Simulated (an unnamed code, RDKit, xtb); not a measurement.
# C3H3FN2O: ranking a sample of isomers

A sample of isomers of C3H3FN2O is drawn. Aim: find which of them has the lowest free energy at 298.15 K, then its properties. The sample is small against all isomers, and the most stable one of this formula need not be in it.

The funnel: GFN2-xTB relaxations, single points with a density functional, relaxations at PBE-D3(BJ)/def2-SVP, harmonic vibrations (at GFN2-xTB), and a last energy at a higher level. All values are calculated.

**1. Drawing up candidates**

Isomers were taken from a list of plausible structures; this is a sample, not all of them. That gives 5 candidates.

| label | SMILES | spin |
| --- | --- | --- |
| c049 | On1nccc1F | singlet |
| c075 | On1ccc(F)n1 | singlet |
| c278 | Oc1c[nH]nc1F | singlet |
| c361 | On1cc(F)cn1 | singlet |
| c545 | Oc1cn[nH]c1F | singlet |

Candidates are built by distance geometry, with a force field where one applies, in up to four conformers (letters a to d).

**2. Search with GFN2-xTB**

All 5 starts are relaxed the same way. One of them, c545a (taken from a list of positional isomers, embedded by distance geometry and MMFF94), in full:

File start.xyz:

```xyz
10
c545a
C     -2.828197     0.546211     0.310884
C     -1.492936     0.885849     0.509263
C     -3.570444     1.576303     0.884675
F     -4.901249     1.667927     0.916918
N     -1.359325     2.074128     1.173953
N     -2.589525     2.487051     1.377785
O     -3.352813    -0.489659    -0.312512
H     -4.358108    -0.463240    -0.251764
H     -0.591951     0.380934     0.131981
H     -2.806580     3.350363     1.835877
```

On the command line:

```sh
$ xtb start.xyz --gfn 2 --opt
```

What it wrote:

```text
* xtb version 6.7.1
   ID    Z sym.   atoms
    1    6 C      1-3
    2    9 F      4
    3    7 N      5, 6
    4    8 O      7
    5    1 H      8-10

           -------------------------------------------------
          |                Calculation Setup                |
           -------------------------------------------------

          program call               : xtb start.xyz --gfn 2 --opt
          coordinate file            : start.xyz
          omp threads                :                     2

           -------------------------------------------------
          |                 G F N 2 - x T B                 |
           -------------------------------------------------

      * Hamiltonian:
        H0-scaling (s, p, d)           1.850000    2.230000    2.230000
        zeta-weighting                 0.500000
      * Dispersion:
        s8                             2.700000
        a1                             0.520000
        a2                             5.000000
        s9                             5.000000
      * Repulsion:
        kExp                           1.500000    1.000000
        rExp                           1.000000
      * Coulomb:
        alpha                          2.000000
        third order                    shell-resolved
        anisotropic                    true
        a3                             3.000000
        a5                             4.000000
        cn-shift                       1.200000
        cn-exp                         4.000000
        max-rad                        5.000000

          ...................................................
          :                      SETUP                      :
          :.................................................:
          :  # basis functions                  31          :
          :  # atomic orbitals                  31          :
          :  # shells                           17          :
          :  # electrons                        38          :
          :  max. iterations                   250          :
          :  Hamiltonian                  GFN2-xTB          :
          :  restarted?                      false          :
          :  GBSA solvation                  false          :
          :  PC potential                    false          :
          :  electronic temp.          300.0000000     K    :
          :  accuracy                    1.0000000          :
          :  -> integral cutoff          0.2500000E+02      :
          :  -> integral neglect         0.1000000E-07      :
          :  -> SCF convergence          0.1000000E-05 Eh   :
          :  -> wf. convergence          0.1000000E-03 e    :
          :  Broyden damping             0.4000000          :
          :  net charge                          0          :
          :  unpaired electrons                  0          :
          ...................................................

[... 7 lines left out ...]
   *** convergence criteria satisfied after 11 iterations ***
[... 28 lines left out ...]
         :: total energy             -22.556832662422 Eh    ::
[... 39 lines left out ...]
          :   energy convergence         0.5000000E-05 Eh   :
          :   grad. convergence          0.1000000E-02 Eh/α :
[... 26 lines left out ...]
 * total energy  :   -22.5568327 Eh     change       -0.2150209E-09 Eh
[... 16 lines left out ...]
 * total energy  :   -22.5674594 Eh     change       -0.1062674E-01 Eh
[... 16 lines left out ...]
 * total energy  :   -22.5697535 Eh     change       -0.2294101E-02 Eh
[... 18 lines left out ...]
 * total energy  :   -22.5700492 Eh     change       -0.2957064E-03 Eh
[... 18 lines left out ...]
 * total energy  :   -22.5701855 Eh     change       -0.1363373E-03 Eh
[... 17 lines left out ...]
 * total energy  :   -22.5702147 Eh     change       -0.2914319E-04 Eh
[... 16 lines left out ...]
 * total energy  :   -22.5702220 Eh     change       -0.7273698E-05 Eh
[... 16 lines left out ...]
 * total energy  :   -22.5702230 Eh     change       -0.1008136E-05 Eh
[... 4 lines left out ...]
   *** GEOMETRY OPTIMIZATION CONVERGED AFTER 8 ITERATIONS ***
[... 2 lines left out ...]
 total energy gain   :        -0.0133903 Eh       -8.4025 kcal/mol
[... 15 lines left out ...]
 final structure:
[... 39 lines left out ...]
          |                Final Singlepoint                |
[... 18 lines left out ...]
          :  -> SCF convergence          0.1000000E-05 Eh   :
          :  -> wf. convergence          0.1000000E-03 e    :
[... 10 lines left out ...]
   *** convergence criteria satisfied after 3 iterations ***
[... 28 lines left out ...]
         :: total energy             -22.570222974908 Eh    ::
[... 51 lines left out ...]
                             6 N    0.103
     3   6 C    3.844 --     1 C    1.413     6 N    1.220     4 F    0.954
                             5 N    0.161
     4   9 F    1.089 --     3 C    0.954
     5   7 N    2.968 --     2 C    1.521     6 N    1.209     3 C    0.161
     6   7 N    3.598 --     3 C    1.220     5 N    1.209    10 H    0.933
                             2 C    0.103
     7   8 O    2.107 --     1 C    1.067     8 H    0.888
     8   1 H    0.904 --     7 O    0.888
     9   1 H    0.995 --     2 C    0.967
    10   1 H    0.963 --     6 N    0.933
 ---------------------------------------------------------------------------

Topologies differ in total number of bonds
Writing topology from bond orders to xtbtopo.mol

molecular dipole:
                 x           y           z       tot (Debye)
 q only:       -0.117       0.289       0.164
   full:       -0.636       0.307       0.177       1.852
molecular quadrupole (traceless):
                xx          xy          yy          xz          yz          zz
 q only:       -2.014      -0.999       2.601      -0.558       2.562      -0.587
  q+dip:        1.852      -4.029       0.758      -2.249       2.740      -2.610
   full:        1.825      -3.920       0.463      -2.184       2.233      -2.289

           -------------------------------------------------
          |                Geometry Summary                 |
           -------------------------------------------------

      molecular mass/u    :      102.0672445
   center of mass at/Å    :       -2.9849779       1.2643233       0.6940978
  moments of inertia/u·Å² :        0.1348529E+03   0.1463808E+03   0.2812336E+03
rotational constants/cm⁻¹ :        0.1250076E+00   0.1151629E+00   0.5994174E-01

 * 10 selected distances

     #   Z          #   Z                                           value/Å
     1   6 C        2   6 C                                       1.4096278 (max)
     1   6 C        3   6 C                                       1.3774541
     3   6 C        4   9 F                                       1.3399666
     2   6 C        5   7 N                                       1.3172630
     3   6 C        6   7 N                                       1.3524356
     5   7 N        6   7 N                                       1.3288126
     1   6 C        7   8 O                                       1.3545473
     7   8 O        8   1 H                                       0.9643258 (min)
     2   6 C        9   1 H                                       1.0694263
     6   7 N       10   1 H                                       1.0073080

 * 8 distinct bonds (by element types)

   Z      Z             #   av. dist./Å        max./Å        min./Å
   1 H    6 C           1     1.0694263     1.0694263     1.0694263
   6 C    6 C           2     1.3935410     1.4096278     1.3774541
   1 H    7 N           1     1.0073080     1.0073080     1.0073080
[... 4 lines of this table left out ...]
   6 C    9 F           1     1.3399666     1.3399666     1.3399666

optimized geometry written to: xtbopt.xyz

           -------------------------------------------------
          | TOTAL ENERGY              -22.570222974908 Eh   |
          | GRADIENT NORM               0.000390374312 Eh/α |
          | HOMO-LUMO GAP               4.472360783138 eV   |
           -------------------------------------------------

------------------------------------------------------------------------
------------------------------------------------------------------------
 total:
```

**3. The minima found**

5 of the 5 relaxations converged. 5 distinct structures remain:

| label | start | SMILES after | spin | energy (kcal/mol) |
| --- | --- | --- | --- | --- |
| c278a | drawn | Oc1c[nH]nc1F | singlet | 0.0 |
| c545a | drawn | Oc1cn[nH]c1F | singlet | 0.4 |
| c075a | drawn | On1ccc(F)n1 | singlet | 22.0 |
| c361a | drawn | On1cc(F)cn1 | singlet | 24.2 |
| c049a | drawn | On1nccc1F | singlet | 26.0 |

**4. Second filter: single points**

A choice of the minima (the low ones first, few conformers of a pattern, up to a cap) and the lowest that fell apart get a single point at r2SCAN-D4/def2-SVP on the tight-binding geometry, and one at HF/STO-3G for comparison. Some singlets are also tried as triplets at the same geometry (label ending in t). The first, c278a:

File input.yaml:

```yaml
crystal:
  periodic: [false, false, false]
  atoms:
    - symbol: C
      position_ang: [-3.187078, 0.832605, 0.165730]
    - symbol: C
      position_ang: [-2.637376, 0.677986, 1.421211]
    - symbol: C
      position_ang: [-2.806397, 2.141492, -0.205994]
    - symbol: F
      position_ang: [-3.097289, 2.760040, -1.342070]
    - symbol: N
      position_ang: [-1.997494, 1.836713, 1.710793]
    - symbol: N
      position_ang: [-2.093988, 2.727403, 0.732189]
    - symbol: O
      position_ang: [-3.921893, -0.027743, -0.578476]
    - symbol: H
      position_ang: [-4.043024, -0.853090, -0.097363]
    - symbol: H
      position_ang: [-2.660102, -0.149625, 2.100240]
    - symbol: H
      position_ang: [-1.487107, 2.070938, 2.545966]
basis:
  gaussian:
    orbitals: def2-SVP
hamiltonian:
  xc: r2scan
  dispersion: d4
scf:
  lower_state_search: off
output: {orbitals: {seedname: orbitals}}
```

On the command line:

```sh
$ dft run input.yaml --threads 2 --pin off --max-ram 5220MiB --events-out events.jsonl --progress --plain --runs-dir runs
```

What it wrote:

```text
Warning: RAYON_NUM_THREADS=2 ignored (pool sized by the plan → 2); use --threads N
Functional definition: r2SCAN
  name "r2SCAN"
  parameter k0 = 0.174
  parameter k1 = 0.065
  parameter a1 = 4.9479
  exchange = r2scan_x(k0 = k0, k1 = k1, a1 = a1)
  correlation = r2scan_c
these checks for a lower state are left out or cut short: stability, starts, cluster_reference, orbital_swaps, neighbouring_geometries, increment
1283 factors; their error is unknown
mean field evaluation 1: about -10882.7405 eV, gradient 5.3e1 eV
mean field evaluation 2: about -10879.7154 eV, gradient 6.6e1 eV
mean field evaluation 4: about -10888.5734 eV, gradient 4.7e0 eV
mean field evaluation 8: about -10888.6267 eV, gradient 3.1e-1 eV
mean field evaluation 16: about -10888.5359 eV, gradient 2.3e-3 eV
mean field -10888.53593383 eV, -400.1463150536 hartree, gradient 7.4e-7 eV, S^2 0.000000; 0 other end points of the search recorded, 0 dependent functions left out
reference -10888.53594091 eV, -400.1463153136 hartree; 26, 26 occupied and 87, 87 virtual orbitals, 1283 factors
Total energy: -10888.59246260 eV, -400.1483924473 hartree
Checks for a lower state left out: stability, starts, cluster_reference, orbital_swaps, neighbouring_geometries, increment
```

Wall time 4.5 s (2 threads of Intel Xeon at 2.50GHz (Skylake/Cascade Lake), shared host); peak memory 0.15 GiB.

Relative energies in kcal/mol, each column from its lowest structure that stays in one piece:

| label | SMILES | spin | GFN2-xTB | HF/STO-3G | r2SCAN-D4/def2-SVP |
| --- | --- | --- | --- | --- | --- |
| c278a | Oc1c[nH]nc1F | singlet | 0.0 | 0.0 | 0.0 |
| c545a | Oc1cn[nH]c1F | singlet | 0.4 | 0.8 | 3.3 |
| c075a | On1ccc(F)n1 | singlet | 22.0 | 18.9 | 30.1 |
| c361a | On1cc(F)cn1 | singlet | 24.2 | 22.3 | 35.1 |
| c049a | On1nccc1F | singlet | 26.0 | 20.7 | 35.4 |
| c278at | Oc1c[nH]nc1F | triplet | – | – | 103.6 |
| c545at | Oc1cn[nH]c1F | triplet | – | – | 106.7 |
| c075at | On1ccc(F)n1 | triplet | – | – | 137.2 |

**5. Third filter: density-functional geometries**

3 candidates are relaxed at PBE-D3(BJ)/def2-SVP (chosen among the lowest in one piece). The first, c278a:

input.yaml: that of step 4 with these lines changed.

```diff
@@ -13,3 +13,3 @@
       position_ang: [-1.997494, 1.836713, 1.710793]
-    - symbol: N
+    - symbol: "N"
       position_ang: [-2.093988, 2.727403, 0.732189]
@@ -24,9 +24,5 @@
 basis:
-  gaussian:
-    orbitals: def2-SVP
-hamiltonian:
-  xc: r2scan
-  dispersion: d4
-scf:
-  lower_state_search: off
-output: {orbitals: {seedname: orbitals}}
+  gaussian: {orbitals: def2-SVP}
+hamiltonian: {xc: {name: PBE}, dispersion: d3bj}
+scf: {lower_state_search: "off"}
+relax: {f_tol: 0.006}
```

On the command line:

```sh
$ dft run input.yaml --threads 2 --pin off --max-ram 5220MiB --events-out events.jsonl --progress --plain --runs-dir runs
```

What it wrote:

```text
Warning: RAYON_NUM_THREADS=2 ignored (pool sized by the plan → 2); use --threads N
The last accepted step is kept in runs//last_step.txt (removed where the run ends without a failure and the disk answers)
Functional definition: PBE
  name "PBE"
  parameter kappa = 0.804
  parameter beta = 0.06672455060314922
  exchange = pbe_x(kappa = kappa, mu = beta*pi^2/3)
  correlation = pbe_c(beta = beta)
these checks for a lower state are left out or cut short: stability, starts, cluster_reference, orbital_swaps, neighbouring_geometries, increment
1283 factors; their error is unknown
mean field evaluation 1: about -10875.1647 eV, gradient 5.8e1 eV
mean field evaluation 2: about -10868.3886 eV, gradient 8.3e1 eV
mean field evaluation 4: about -10882.5232 eV, gradient 6.4e0 eV
mean field evaluation 8: about -10882.6111 eV, gradient 2.7e-1 eV
mean field evaluation 16: about -10882.5221 eV, gradient 1.7e-4 eV
mean field -10882.52214447 eV, -399.9253123710 hartree, gradient 6.3e-6 eV, S^2 0.000000; 0 other end points of the search recorded, 0 dependent functions left out
the calculation of the forces begins
reference -10882.52216893 eV, -399.9253132699 hartree; 26, 26 occupied and 87, 87 virtual orbitals, 1283 factors
relax step   1: F+E_penalty+E_count = -10882.73870415 eV  Δ(F+E_penalty+E_count) = +0.000e0 eV  max|allowed force component| = 1.221e0 eV/Å  Δτ_max = 0.0000 Å  (20 SCF iters, accepted)
these checks for a lower state are left out or cut short: stability, starts, cluster_reference, orbital_swaps, neighbouring_geometries, increment
1283 factors; their error is unknown
mean field -10882.57348640 eV, -399.9271991518 hartree, gradient 6.5e-7 eV, S^2 0.000000; 0 other end points of the search recorded, 0 dependent functions left out
the calculation of the forces begins
reference -10882.57351109 eV, -399.9272000591 hartree; 26, 26 occupied and 87, 87 virtual orbitals, 1283 factors
relax step   2: F+E_penalty+E_count = -10882.79025053 eV  Δ(F+E_penalty+E_count) = -5.155e-2 eV  max|allowed force component| = 5.161e-1 eV/Å  Δτ_max = 0.0312 Å  (23 SCF iters, accepted)
these checks for a lower state are left out or cut short: stability, starts, cluster_reference, orbital_swaps, neighbouring_geometries, increment
1283 factors; their error is unknown
mean field evaluation 32: about -10882.6738 eV, gradient 4.4e-3 eV
mean field -10882.58154471 eV, -399.9274952892 hartree, gradient 6.8e-7 eV, S^2 0.000000; 0 other end points of the search recorded, 0 dependent functions left out
the calculation of the forces begins
reference -10882.58156950 eV, -399.9274962005 hartree; 26, 26 occupied and 87, 87 virtual orbitals, 1283 factors
relax step   3: F+E_penalty+E_count = -10882.79836507 eV  Δ(F+E_penalty+E_count) = -8.115e-3 eV  max|allowed force component| = 4.452e-2 eV/Å  Δτ_max = 0.0166 Å  (23 SCF iters, accepted)
[... 5 lines left out ...]
relax step   4: F+E_penalty+E_count = -10882.79862548 eV  Δ(F+E_penalty+E_count) = -2.604e-4 eV  max|allowed force component| = 2.188e-2 eV/Å  Δτ_max = 0.0039 Å  (24 SCF iters, accepted)
these checks for a lower state are left out or cut short: stability, starts, cluster_reference, orbital_swaps, neighbouring_geometries, increment
1283 factors; their error is unknown
mean field -10882.58189539 eV, -399.9275081765 hartree, gradient 6.7e-7 eV, S^2 0.000000; 0 other end points of the search recorded, 0 dependent functions left out
the calculation of the forces begins
reference -10882.58192019 eV, -399.9275090881 hartree; 26, 26 occupied and 87, 87 virtual orbitals, 1283 factors
relax step   5: F+E_penalty+E_count = -10882.79869021 eV  Δ(F+E_penalty+E_count) = -6.473e-5 eV  max|allowed force component| = 2.479e-3 eV/Å  Δτ_max = 0.0031 Å  (24 SCF iters, accepted)
Total energy: -10882.79871501 eV, -399.9354761509 hartree
Atom 0 at    -3.191819     0.821158     0.166264 Å, force    -0.000567    -0.001706    -0.000057 eV/Å
Atom 1 at    -2.634787     0.664604     1.438983 Å, force     0.001291     0.001014     0.002473 eV/Å
Atom 2 at    -2.806798     2.141136    -0.206561 Å, force     0.000406     0.000138    -0.000019 eV/Å
Atom 3 at    -3.106249     2.749846    -1.350988 Å, force    -0.000411    -0.000250    -0.000350 eV/Å
Atom 4 at    -1.992644     1.846765     1.711180 Å, force    -0.000540     0.001547    -0.002479 eV/Å
Atom 5 at    -2.086089     2.753616     0.725321 Å, force    -0.000263    -0.000788     0.000274 eV/Å
Atom 6 at    -3.931009    -0.016806    -0.605762 Å, force     0.000715     0.001975     0.000220 eV/Å
Atom 7 at    -4.055772    -0.853868    -0.124715 Å, force    -0.000736    -0.001286    -0.000573 eV/Å
Atom 8 at    -2.651003    -0.175133     2.142615 Å, force    -0.000013     0.000723    -0.000998 eV/Å
Atom 9 at    -1.475578     2.085400     2.555889 Å, force     0.000118    -0.001368     0.001508 eV/Å
Dipole moment:     0.052845    -0.675720     0.700811 e Å
Checks for a lower state left out: stability, starts, cluster_reference, orbital_swaps, neighbouring_geometries, increment
```

Wall time 18 s (2 threads of Intel Xeon at 2.50GHz (Skylake/Cascade Lake), shared host); peak memory 0.15 GiB.

Energy change by step (eV): 0.0000, -0.0515, -0.0597, -0.0599, -0.0600.

After the run. Bond lengths: C1–C2 1.398 Å, C1–C3 1.425 Å, C3–F4 1.330 Å, C2–N5 1.373 Å, C3–N6 1.328 Å, N5–N6 1.343 Å, C1–O7 1.358 Å, O7–H8 0.973 Å, C2–H9 1.096 Å, N5–H10 1.019 Å. Some angles: C1–C2–N5 105.7°, C2–C1–C3 103.6°, C2–C1–O7 131.7°, C3–C1–O7 124.7°, C1–C3–F4 126.0°, C1–C3–N6 113.0°, F4–C3–N6 121.0°, C2–N5–N6 113.8°, C3–N6–N5 104.0°, C1–C2–H9 131.6°.

**6. The relaxed candidates**

| label | spin | r2SCAN-D4/def2-SVP (kcal/mol) | PBE-D3(BJ)/def2-SVP, relaxed (kcal/mol) | time |
| --- | --- | --- | --- | --- |
| c278a | singlet | 0.0 | 0.0 | 18 s |
| c545a | singlet | 3.3 | 2.9 | 21 s |
| c075a | singlet | 30.1 | 28.4 | 25 s |

c278a: Bond lengths: C1–C2 1.398 Å, C1–C3 1.425 Å, C3–F4 1.330 Å, C2–N5 1.373 Å, C3–N6 1.328 Å, N5–N6 1.343 Å, C1–O7 1.358 Å, O7–H8 0.973 Å, C2–H9 1.096 Å, N5–H10 1.019 Å. Some angles: C1–C2–N5 105.7°, C2–C1–C3 103.6°, C2–C1–O7 131.7°, C3–C1–O7 124.7°, C1–C3–F4 126.0°, C1–C3–N6 113.0°, F4–C3–N6 121.0°, C2–N5–N6 113.8°, C3–N6–N5 104.0°, C1–C2–H9 131.6°.

c545a: Bond lengths: C1–C2 1.422 Å, C1–C3 1.393 Å, C3–F4 1.338 Å, C2–N5 1.344 Å, C3–N6 1.365 Å, N5–N6 1.346 Å, C1–O7 1.360 Å, O7–H8 0.975 Å, C2–H9 1.097 Å, N6–H10 1.020 Å. Some angles: C1–C2–N5 112.0°, C2–C1–C3 103.3°, C2–C1–O7 126.9°, C3–C1–O7 129.8°, C1–C3–F4 130.1°, C1–C3–N6 107.5°, F4–C3–N6 122.4°, C2–N5–N6 105.0°, C3–N6–N5 112.2°, C1–C2–H9 127.4°.

c075a: Bond lengths: C1–C2 1.406 Å, C2–C3 1.409 Å, C3–F4 1.329 Å, C1–N5 1.354 Å, C3–N6 1.342 Å, N5–N6 1.329 Å, N5–O7 1.370 Å, O7–H8 0.983 Å, C1–H9 1.094 Å, C2–H10 1.093 Å. Some angles: C1–C2–C3 103.5°, C2–C1–N5 105.1°, C2–C3–F4 127.3°, C2–C3–N6 113.1°, F4–C3–N6 119.5°, C1–N5–N6 115.5°, C1–N5–O7 124.9°, N6–N5–O7 119.6°, C3–N6–N5 102.8°, C1–C2–H10 128.0°.

(Part 1 of 2 ends here.)
